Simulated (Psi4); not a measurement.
# GeCl2 (SMILES Cl[Ge]Cl): r2SCAN/aug-cc-pVDZ

Aim: the vertical ionisation energy of GeCl2 at r2SCAN/aug-cc-pVDZ, from 2 runs. 

Program for the calculation: Psi4 1.11.

16 further runs of the same task are left out: 16 that didn't finish.

### 1 The molecule

The species is GeCl2 (3 atoms), meant as a singlet with charge 0. SMILES: `Cl[Ge]Cl`. Geometry: relaxed at PBE0-D4/def2-TZVP.

Bond lengths: Cl1–Ge2 2.182 Å, Ge2–Cl3 2.182 Å. Angles: Cl1–Ge2–Cl3 100.0°.

### 2 The energy at r2SCAN/aug-cc-pVDZ

Contents of input.in:

```
memory 2.2 GB

molecule {
  0 1
  Cl
  Ge 1 2.181625
  Cl 2 2.18156 1 99.98869
  units angstrom
  symmetry c1
}

set {
  basis                aug-cc-pVDZ
  puream               true
  e_convergence        1e-09
  d_convergence        1e-08
  scf_type             pk
  dft_radial_points    99
  dft_spherical_points 590
}

energy_value, wavefunction = energy('r2scan', return_wfn=True)
```

The run is started by

```
psi4 -i input.in -o input.out -n 1
```

input.out (excerpt; [...] marks lines left out):

```text
[...]
  Running in c1 symmetry.
[...]
  Nuclear repulsion =  309.669421172529894
[...]
  Multiplicity = 1
[...]
  Nalpha       = 33
  Nbeta        = 33
[...]
    Number of basis functions: 90
[...]
   @RKS iter   1: -2996.79751793842888   -2.96153e+00   1.23857e-02 ADIIS/DIIS
[...]
   @RKS iter  12: -2997.40206528797535   -6.36646e-12   1.42794e-09 DIIS
[...]
    Orbital Energies [Eh]
    ---------------------
    Doubly Occupied:
       1A   -398.276557     2A   -101.212935     3A   -101.212926
       4A    -49.711231     5A    -44.203467     6A    -44.202136
       7A    -44.201545     8A     -9.376403     9A     -9.376392
      10A     -7.118192    11A     -7.118182    12A     -7.114441
      13A     -7.114431    14A     -7.112362    15A     -7.112352
      16A     -6.250187    17A     -4.403934    18A     -4.399714
      19A     -4.396558    20A     -1.209517    21A     -1.208031
      22A     -1.205597    23A     -1.205305    24A     -1.202372
      25A     -0.802101    26A     -0.777658    27A     -0.498901
      28A     -0.376220    29A     -0.337866    30A     -0.335479
      31A     -0.310316    32A     -0.294231    33A     -0.271312
[...]
  @RKS Final Energy: -2997.40206528797535
   => Energetics <=
    Nuclear Repulsion Energy =            309.6694211725298942
    One-Electron Energy =               -4781.7270012596445667
    Two-Electron Energy =                1610.0914445425655686
    DFT Exchange-Correlation Energy =    -135.4359297434262714
    Empirical Dispersion Energy =           0.0000000000000000
    VV10 Nonlocal Energy =                  0.0000000000000000
    Total Energy =                      -2997.4020652879753470
[...]
 Multipole Moments:
 ------------------------------------------------------------------------------------
     Multipole            Electronic (a.u.)      Nuclear  (a.u.)        Total (a.u.)
 ------------------------------------------------------------------------------------
 L = 1.  Multiply by 2.5417464519 to convert [e a0] to [Debye]
 Dipole X            :         -4.4433819            3.8850211           -0.5583608
 Dipole Y            :         -3.7294871            3.2606908           -0.4687963
 Dipole Z            :         -0.0000000            0.0000000           -0.0000000
 Magnitude           :                                                    0.7290657
[...]
```

Run time: 2.2 min. Hardware: 1 thread of Intel Xeon at 2.50GHz (Skylake/Cascade Lake), shared host; peak memory 1.6 GiB.

### 3 The doublet cation, same level

Contents of calc.dat:

```
memory 2200 MB

molecule system {
  1 2
  Cl    -0.12362588    -3.17791463     0.79886282
  Ge    -0.79597154     0.12693290    -1.57228993
  Cl     0.91959742     3.05096283     0.77340821
  units bohr
  symmetry c1
}

set globals {
  reference uks
  puream true
  e_convergence 1e-09
  d_convergence 1e-08
  scf_type pk
  dft_radial_points 99
  dft_spherical_points 590
  maxiter 100
}

energy_value, wavefunction = energy("r2scan/aug-cc-pVDZ", return_wfn=True)
```

The run is started by

```
psi4 -n 1 calc.dat calc.out
```

calc.out (excerpt; [...] marks lines left out):

```text
[...]
  Running in c1 symmetry.
[...]
  Nuclear repulsion =  309.669448072651790
[...]
  Multiplicity = 2
[...]
  Nalpha       = 33
  Nbeta        = 32
[...]
    Number of basis functions: 90
[...]
   @UKS iter   1: -2996.34777921026443   -2.51179e+00   1.28218e-02 ADIIS/DIIS
[...]
   @UKS iter  14: -2997.02336875415085   -2.27374e-12   2.94136e-09 DIIS
[...]
   @S^2 Observed:                7.577005594E-01
[...]
    Orbital Energies [Eh]
    ---------------------
    Alpha Occupied:
       1A   -398.555697     2A   -101.469564     3A   -101.469561
       4A    -49.988106     5A    -44.480639     6A    -44.479353
       7A    -44.478830     8A     -9.629376     9A     -9.629371
      10A     -7.376609    11A     -7.376606    12A     -7.365574
      13A     -7.365570    14A     -7.364776    15A     -7.364772
      16A     -6.527205    17A     -4.681024    18A     -4.676085
      19A     -4.674863    20A     -1.485901    21A     -1.484263
      22A     -1.483097    23A     -1.482471    24A     -1.480072
      25A     -1.047564    26A     -1.023234    27A     -0.750923
      28A     -0.623708    29A     -0.576646    30A     -0.564143
      31A     -0.538588    32A     -0.534073    33A     -0.525991
[...]
  @UKS Final Energy: -2997.02336875415085
   => Energetics <=
    Nuclear Repulsion Energy =            309.6694480726517895
    One-Electron Energy =               -4764.6544067191271097
    Two-Electron Energy =                1593.0693653762716622
    DFT Exchange-Correlation Energy =    -135.1077754839474778
    Empirical Dispersion Energy =           0.0000000000000000
    VV10 Nonlocal Energy =                  0.0000000000000000
    Total Energy =                      -2997.0233687541508516
[...]
 Multipole Moments:
 ------------------------------------------------------------------------------------
     Multipole            Electronic (a.u.)      Nuclear  (a.u.)        Total (a.u.)
 ------------------------------------------------------------------------------------
 L = 1.  Multiply by 2.5417464519 to convert [e a0] to [Debye]
 Dipole X            :          5.7739243           -5.0586256            0.7152987
 Dipole Y            :          0.4206512           -0.3685023            0.0521489
 Dipole Z            :         -0.0000000            0.0000000           -0.0000000
 Magnitude           :                                                    0.7171971
[...]
```

Wall time 3 min (1 thread of Intel Xeon at 2.50GHz (Skylake/Cascade Lake), shared host); peak memory 1.6 GiB.

### 4 What came out

At r2SCAN/aug-cc-pVDZ:

| quantity | value |
| --- | --- |
| singlet GeCl2: total energy | -2997.40207 Eh |
| singlet GeCl2: dipole moment | 1.85 D |
| singlet GeCl2: HOMO energy | -7.38 eV |
| singlet GeCl2: LUMO energy | -3.85 eV |
| singlet GeCl2: HOMO–LUMO gap | 3.53 eV |
| doublet cation: total energy | -2997.02337 Eh |
| doublet cation: HOMO energy (highest over α and β) | -14.08 eV |
| doublet cation: LUMO energy (lowest over α and β) | -13.17 eV |
| doublet cation: ⟨S²⟩ | 0.758 |
| vertical ionisation energy (to the doublet cation) | 10.305 eV |

**Reading.** The vertical ionisation energy comes to 10.30 eV (994 kJ/mol). The negative HOMO energy of the first species, 7.38 eV, lies 2.92 eV below that difference.
